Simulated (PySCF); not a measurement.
# C7H6O: runs on many settings, part 2 of 2

PySCF 2.14.0. Atoms count from 0. Earlier steps stand in the parts before.

## (4) J couplings: wB97X/pcSseg-0

What the job is given:

```
{"job": {"kind": "j", "xc": "wB97X", "basis": "pcSseg-0", "scf": {"aux": "def2-universal-jkfit"}}, "charge": 0, "multiplicity": 1}
C     -3.271404    -0.483148    -0.768164
C     -1.877860    -0.257207    -0.469562
C     -0.716999    -0.076585    -0.208042
C      0.638930     0.137577     0.089776
C      1.412454    -0.365268     1.106225
C      2.700959     0.183845     0.922933
C      2.619459     0.973813    -0.183154
O      1.380582     0.954407    -0.695776
H     -3.417517    -1.501535    -1.128708
H     -3.873213    -0.336696     0.128662
H     -3.603125     0.215192    -1.535968
H      1.092215    -1.036320     1.876864
H      3.566787     0.013808     1.530012
H      3.348055     1.577645    -0.687265
```

Method: wB97X/pcSseg-0 indirect spin-spin coupling, non-relativistic, gas phase.

Log:

```text
final grid: 121896 points
cycle   1  E = -344.5817889907  dE =  1.978e+00  |g| = 4.396e-01  |ddm| = 4.186e+00
cycle   2  E = -344.6097290134  dE = -2.794e-02  |g| = 3.940e-01  |ddm| = 1.089e+00
cycle   3  E = -344.6364979892  dE = -2.677e-02  |g| = 6.238e-02  |ddm| = 3.528e-01
cycle   4  E = -344.6371780578  dE = -6.801e-04  |g| = 3.513e-02  |ddm| = 1.288e-01
cycle   5  E = -344.6374596543  dE = -2.816e-04  |g| = 5.676e-03  |ddm| = 4.870e-02
cycle   6  E = -344.6374694234  dE = -9.769e-06  |g| = 2.197e-03  |ddm| = 1.009e-02
cycle   7  E = -344.6374710941  dE = -1.671e-06  |g| = 7.123e-04  |ddm| = 3.612e-03
cycle   8  E = -344.6374712605  dE = -1.664e-07  |g| = 3.900e-04  |ddm| = 1.117e-03
cycle   9  E = -344.6374713212  dE = -6.067e-08  |g| = 6.448e-05  |ddm| = 7.045e-04
cycle  10  E = -344.6374713245  dE = -3.311e-09  |g| = 3.225e-05  |ddm| = 1.661e-04
cycle  11  E = -344.6374713254  dE = -9.447e-10  |g| = 1.120e-05  |ddm| = 8.989e-05
converged SCF energy = -344.6374713254

Indirect spin-spin couplings (Hz)
  i      j    bonds     total        FC       PSO       DSO        SD
  0 C    1 C    1    124.971   126.336    -1.550     0.185         -
  0 C    2 C    2     14.297    14.809    -0.385    -0.127         -
  0 C    3 C    3      4.103     4.142     0.007    -0.046         -
  0 C    4 C    4     -1.901    -1.865     0.000    -0.036         -
  0 C    5 C    5      0.602     0.628     0.018    -0.045         -
  0 C    6 C    5     -0.877    -0.856     0.029    -0.049         -
  0 C    7 O    4      0.917     0.873     0.027     0.018         -
  0 C    8 H    1    131.564   129.331     1.565     0.668         -
  0 C    9 H    1    130.732   128.494     1.569     0.669         -
  0 C   10 H    1    130.835   128.608     1.559     0.668         -
  0 C   11 H    5      0.249     0.322     0.023    -0.096         -
  0 C   12 H    6     -0.248    -0.140     0.066    -0.174         -
  1 C    2 C    1    378.248   369.541     8.529     0.178         -
  1 C    3 C    2     11.305    11.922    -0.532    -0.085         -
  1 C    4 C    3      9.632    10.048    -0.359    -0.058         -
  1 C    5 C    4     -2.179    -2.314     0.206    -0.071         -
  1 C    6 C    4      5.023     4.700     0.402    -0.080         -
  1 C    7 O    3     -4.462    -5.308     0.820     0.026         -
  1 C    8 H    2    -17.007   -16.715    -0.127    -0.165         -
  1 C    9 H    2    -16.693   -16.408    -0.123    -0.162         -
  1 C   10 H    2    -15.934   -15.663    -0.112    -0.158         -
  1 C   11 H    4     -1.538    -1.379    -0.034    -0.124         -
  1 C   12 H    5      0.657     0.759     0.167    -0.270         -
  1 C   13 H    5     -0.810    -0.755     0.221    -0.276         -
  2 C    3 C    1    218.611   220.337    -2.053     0.327         -
  2 C    4 C    2      2.305     2.148     0.163    -0.005         -
  2 C    5 C    3      8.694     8.772    -0.002    -0.076         -
  2 C    6 C    3      3.114     3.263    -0.055    -0.093         -
  2 C    7 O    2    -18.258   -18.169    -0.074    -0.014         -
  2 C    8 H    3      9.062     9.019     0.405    -0.362         -
  2 C    9 H    3      8.649     8.605     0.405    -0.360         -
  2 C   10 H    3      8.251     8.201     0.415    -0.366         -
  2 C   11 H    3      3.220     3.149     0.061     0.009         -
  2 C   12 H    4     -0.583    -0.385     0.148    -0.347         -
  2 C   13 H    4      1.056     1.303     0.124    -0.371         -
  3 C    4 C    1    143.123   150.797    -7.986     0.312         -
  3 C    5 C    2     -0.978    -0.971    -0.038     0.031         -
  3 C    6 C    2     17.017    17.459    -0.444     0.002         -
  3 C    7 O    1     17.174    10.080     7.279    -0.184         -
  3 C    8 H    4     -4.665    -4.540     0.016    -0.141         -
  3 C    9 H    4     -3.910    -3.785     0.014    -0.139         -
  3 C   10 H    4     -2.246    -2.108     0.010    -0.148         -
  3 C   11 H    2      3.202     4.611    -1.148    -0.262         -
  3 C   12 H    3      7.428     7.885     0.067    -0.525         -
  3 C   13 H    3      6.798     7.372     0.065    -0.640         -
  4 C    5 C    1    112.301   117.038    -4.996     0.258         -
  4 C    6 C    2     -4.819    -4.876     0.047     0.010         -
  4 C    7 O    2     -1.982    -3.678     1.690     0.006         -
  4 C    8 H    5      3.016     3.124    -0.000    -0.107         -
  4 C    9 H    5      2.601     2.709    -0.017    -0.091         -
  4 C   10 H    5      1.773     1.875     0.075    -0.177         -
  4 C   11 H    1    180.098   178.617     0.470     1.011         -
  4 C   12 H    2     -0.283     0.754    -0.660    -0.377         -
  4 C   13 H    3      5.389     5.943     0.051    -0.606         -
  5 C    6 C    1    141.595   149.461    -8.130     0.264         -
  5 C    7 O    2      1.104    -0.605     1.699     0.011         -
  5 C    8 H    6     -1.548    -1.444     0.046    -0.150         -
  5 C    9 H    6     -1.053    -0.950     0.044    -0.146         -
  5 C   10 H    6     -0.209    -0.097     0.056    -0.168         -
  5 C   11 H    2      0.134     1.136    -0.622    -0.380         -
  5 C   12 H    1    178.765   177.176     0.621     0.968         -
  5 C   13 H    2      6.634     7.949    -0.816    -0.500         -
  6 C    7 O    1     24.191    16.391     7.959    -0.159         -
  6 C    8 H    6      1.765     1.883     0.056    -0.174         -
  6 C    9 H    6      1.192     1.308     0.063    -0.179         -
  6 C   10 H    6      0.195     0.316     0.034    -0.156         -
  6 C   11 H    3      7.478     7.962     0.096    -0.580         -
  6 C   12 H    2      4.164     5.721    -1.165    -0.392         -
  6 C   13 H    1    208.314   207.122     0.101     1.091         -
  7 O    8 H    5     -0.543    -0.613    -0.001     0.072         -
  7 O    9 H    5     -1.051    -1.122    -0.011     0.082         -
  7 O   10 H    5     -2.159    -2.220     0.034     0.027         -
  7 O   11 H    3     -1.997    -2.543     0.224     0.322         -
  7 O   12 H    3     -2.174    -2.762     0.260     0.328         -
  7 O   13 H    2    -18.673   -19.810     0.991     0.146         -
  8 H    9 H    2    -12.817   -11.422     1.270    -2.664         -
  8 H   10 H    2    -12.712   -11.307     1.267    -2.672         -
  8 H   11 H    6     -0.887    -0.690     0.049    -0.246         -
  8 H   13 H    7     -0.885    -0.473     0.232    -0.644         -
  9 H   10 H    2    -12.674   -11.263     1.265    -2.676         -
  9 H   11 H    6     -0.613    -0.478    -0.002    -0.132         -
  9 H   12 H    7     -0.155     0.202     0.216    -0.572         -
  9 H   13 H    7     -0.722    -0.294     0.247    -0.675         -
 10 H   11 H    6     -0.537    -0.108     0.248    -0.678         -
 10 H   12 H    7     -0.274     0.142     0.256    -0.672         -
 10 H   13 H    7     -0.312     0.031     0.171    -0.513         -
 11 H   12 H    3      2.159     2.824     0.307    -0.972         -
 11 H   13 H    4     -1.301     0.119     0.839    -2.259         -
 12 H   13 H    3      1.150     1.992     0.328    -1.170         -
```

Wall time 44 s (1 thread of Intel Xeon at 2.50GHz, shared host).

This basis has no tight s functions, so the Fermi-contact terms are rough.


```
   pair  bonds  J (Hz)  Fermi contact (Hz)  dihedral (°)
  C1–C2      1   378.2               369.5             –
  C2–C3      1   218.6               220.3             –
 C6–H13      1   208.3               207.1             –
 C4–H11      1   180.1               178.6             –
 C5–H12      1   178.8               177.2             –
  C3–C4      1   143.1               150.8             –
  C5–C6      1   141.6               149.5             –
  C0–H8      1   131.0               128.8             –
  C0–C1      1   125.0               126.3             –
 O7–H13      2   -18.7               -19.8             –
  C2–O7      2   -18.3               -18.2             –
  C3–C6      2    17.0                17.5             –
  C1–H8      2   -16.5               -16.3             –
  C0–C2      2    14.3                14.8             –
  H8–H9      2   -12.7               -11.3             –
  C1–C3      2    11.3                11.9             –
 C5–H13      2     6.6                 7.9             –
  C4–C6      2    -4.8                -4.9             –
  C1–C4      3     9.6                10.0             –
  C2–C5      3     8.7                 8.8          -180
  C2–H8      3     8.7                 8.6             –
 C6–H11      3     7.5                 8.0          -180
 C3–H12      3     7.4                 7.9           180
 C3–H13      3     6.8                 7.4           180
 C4–H13      3     5.4                 5.9          -180
  C1–O7      3    -4.5                -5.3             –
  C0–C3      3     4.1                 4.1             –
  C1–C6      4     5.0                 4.7             –
  C3–H8      4    -3.6                -3.5             –
  C1–C5      4    -2.2                -2.3             –
  C0–C4      4    -1.9                -1.9             –
 C1–H11      4    -1.5                -1.4             –
H11–H13      4    -1.3                 0.1             –
 C2–H13      4     1.1                 1.3             –
```

The spin-dipole term was not solved, so all couplings lack that part.

The response was solved for the nuclei of C, H alone, so couplings that need other nuclei can be missing.

Quadrupole couplings from the field gradients of the same density:

```
atom  isotope  eQq/h (MHz)     η
  O7      17O       -9.522  0.03
```

Joined with the shifts from before (PBE0/pcSseg-1, scaled to CDCl3), the couplings predict the line list below for 600 MHz.

¹H NMR δ 7.08 (t, J = 1.2 Hz, 1H), 6.56 (dd, J = 2.2, 1.3 Hz, 1H), 6.35 (dd, J = 2.2, 1.1 Hz, 1H), 2.28 (s, 3H).

## (5) NMR shieldings: wB97X/pcSseg-1

Same as in step 4 but for these lines:

```diff
@@ -1,2 +1,2 @@
-{"job": {"kind": "j", "xc": "wB97X", "basis": "pcSseg-0", "scf": {"aux": "def2-universal-jkfit"}}, "charge": 0, "multiplicity": 1}
+{"job": {"kind": "nmr", "xc": "wB97X", "basis": "pcSseg-1", "pop": false, "gauge": [10, 10, 10], "scf": {"max_cycle": 82}}, "charge": 0, "multiplicity": 2}
 C     -3.271404    -0.483148    -0.768164
```

With the program's defaults for keys left out, this is: wB97X/pcSseg-1.

Log:

```text
RuntimeError: Electron number 56 and spin 1 are not consistent
Note mol.spin = 2S = Nalpha - Nbeta, not 2S+1
```

Hardware: 1 thread of Intel Xeon at 2.50GHz, shared host.

**What went wrong.** Charge and multiplicity don't fit the number of electrons: an even count needs an odd multiplicity, and the reverse. The remedy is to mend the charge or the multiplicity.

## (6) Excited states and response: X3LYP/3-21G

Same as in step 5 but for these lines:

```diff
@@ -1,2 +1,2 @@
-{"job": {"kind": "nmr", "xc": "wB97X", "basis": "pcSseg-1", "pop": false, "gauge": [10, 10, 10], "scf": {"max_cycle": 82}}, "charge": 0, "multiplicity": 2}
+{"job": {"kind": "uv", "xc": "X3LYP", "basis": "3-21G", "nstates": 1, "ntriplets": 0, "tda": false}, "charge": 0, "multiplicity": 1}
 C     -3.271404    -0.483148    -0.768164
```

Method: TDDFT X3LYP/3-21G, vertical, gas phase, core orbitals frozen in the response.

Log:

```text
coarse grid: 12408 points
cycle   1  E = -343.3507005468  dE =  1.440e+00  |g| = 4.531e-01  |ddm| = 4.724e+00
cycle   2  E = -343.3364691874  dE =  1.423e-02  |g| = 5.615e-01  |ddm| = 1.195e+00
cycle   3  E = -343.3964590979  dE = -5.999e-02  |g| = 8.567e-02  |ddm| = 5.346e-01
cycle   4  E = -343.3976831690  dE = -1.224e-03  |g| = 3.607e-02  |ddm| = 1.198e-01
cycle   5  E = -343.3979075327  dE = -2.244e-04  |g| = 1.622e-02  |ddm| = 6.090e-02
cycle   6  E = -343.3979781715  dE = -7.064e-05  |g| = 2.343e-03  |ddm| = 2.191e-02
cycle   7  E = -343.3979788964  dE = -7.249e-07  |g| = 1.538e-03  |ddm| = 3.647e-03
final grid: 121896 points
cycle   8  E = -343.4304451408  dE = -6.483e-06  |g| = 4.392e-03  |ddm| = 2.327e-02
cycle   9  E = -343.4304314181  dE =  1.372e-05  |g| = 8.580e-03  |ddm| = 1.320e-02
cycle  10  E = -343.4304496800  dE = -1.826e-05  |g| = 1.366e-03  |ddm| = 9.233e-03
cycle  11  E = -343.4304501370  dE = -4.570e-07  |g| = 1.324e-04  |ddm| = 1.934e-03
cycle  12  E = -343.4304501412  dE = -4.159e-09  |g| = 5.368e-05  |ddm| = 2.469e-04
cycle  13  E = -343.4304501419  dE = -6.937e-10  |g| = 2.103e-05  |ddm| = 9.740e-05
converged SCF energy = -343.4304501419

Static polarisability (au): isotropic 68.453, principal 25.582 53.987 125.790

Singlet excitations
state   eV       nm        f      main configurations
  1   5.4102    229.2   0.44630   H->L 0.92
```

Wall time 26 s (1 thread of Intel Xeon at 2.50GHz, shared host).

Frontier orbitals and where they lie:

```
orbital     eV                      atoms
 HOMO−3  -8.40  C2 38 %, C1 17 %, C3 15 %
 HOMO−2  -7.69  C5 41 %, C4 27 %, O7 22 %
 HOMO−1  -7.45  C2 46 %, C1 38 %, H10 4 %
   HOMO  -5.76  C6 25 %, C1 22 %, C3 21 %
   LUMO  -0.09  C1 20 %, C6 19 %, C3 18 %
 LUMO+1   1.36  C1 38 %, C2 30 %, H10 7 %
 LUMO+2   1.93  C5 42 %, C6 26 %, C4 17 %
```

With each of the 1 states as a Gaussian band of 0.4 eV half-width at 1/e, the curve within the window shown has maxima at 229 nm (ε 18,000) L/(mol cm). Beyond the last state computed it falls off for lack of states. The curve at chosen wavelengths:

| nm | ε (L/mol/cm) |
| --- | --- |
| 217 | 10296 |
| 219 | 12308 |
| 220 | 13274 |
| 222 | 15037 |
| 223 | 15804 |
| 225 | 17037 |
| 227 | 17806 |
| 228 | 18002 |
| 230 | 18013 |
| 231 | 17834 |
| 233 | 17142 |
| 235 | 16067 |
| 236 | 15415 |
| 238 | 13947 |
| 239 | 13156 |
| 241 | 11522 |
| 243 | 9886 |
| 244 | 9091 |
| 246 | 7581 |
| 247 | 6876 |
| 249 | 5584 |
| 251 | 4461 |
| 252 | 3964 |
| 254 | 3094 |
| 255 | 2719 |
| 257 | 2077 |

Ground-state properties from the same run:

```
           property  computed
  dipole moment (D)      0.74
polarisability (Å³)     10.14
 HOMO–LUMO gap (eV)      5.67
      −ε(HOMO) (eV)      5.76
```

## (7) What came out

This closing draws on all 2 parts.

```
                                                              quantity                                             value
                                ¹³C shifts against TMS (PBE0/pcSseg-1)  147.2, 143.3, 123.7, 117.7, 100.0, 77.3, 5.8 ppm
¹H shifts against TMS (PBE0/pcSseg-1, means over atoms taken as alike)                        7.40, 6.85, 6.62, 2.30 ppm
                                ¹⁷O shifts against H2O (PBE0/pcSseg-1)                                         314.0 ppm
                        largest coupling of the table (wB97X/pcSseg-0)                           ¹J(C,C) C1–C2, 378.2 Hz
                                          lowest singlet (X3LYP/3-21G)                       5.41 eV (229 nm), f = 0.446
                                         property runs in this session   5, of which 1 failed and 1 gave unsound results
```

At PBE0/pcSseg-1: The widest tensor belongs to O7: span 369 ppm, with a paramagnetic part of -375 ppm. NICS(1)zz of -26 ppm above the planar ring from C3 marks a diatropic (aromatic) ring current. Of the pairs tabulated at wB97X/pcSseg-0, C1–C2 couples most strongly (378.2 Hz; Fermi contact 369.5 Hz). The first singlet state (HOMO→LUMO 0.92) lies at 5.41 eV and is bright. Couplings from bases without tight functions are rough.
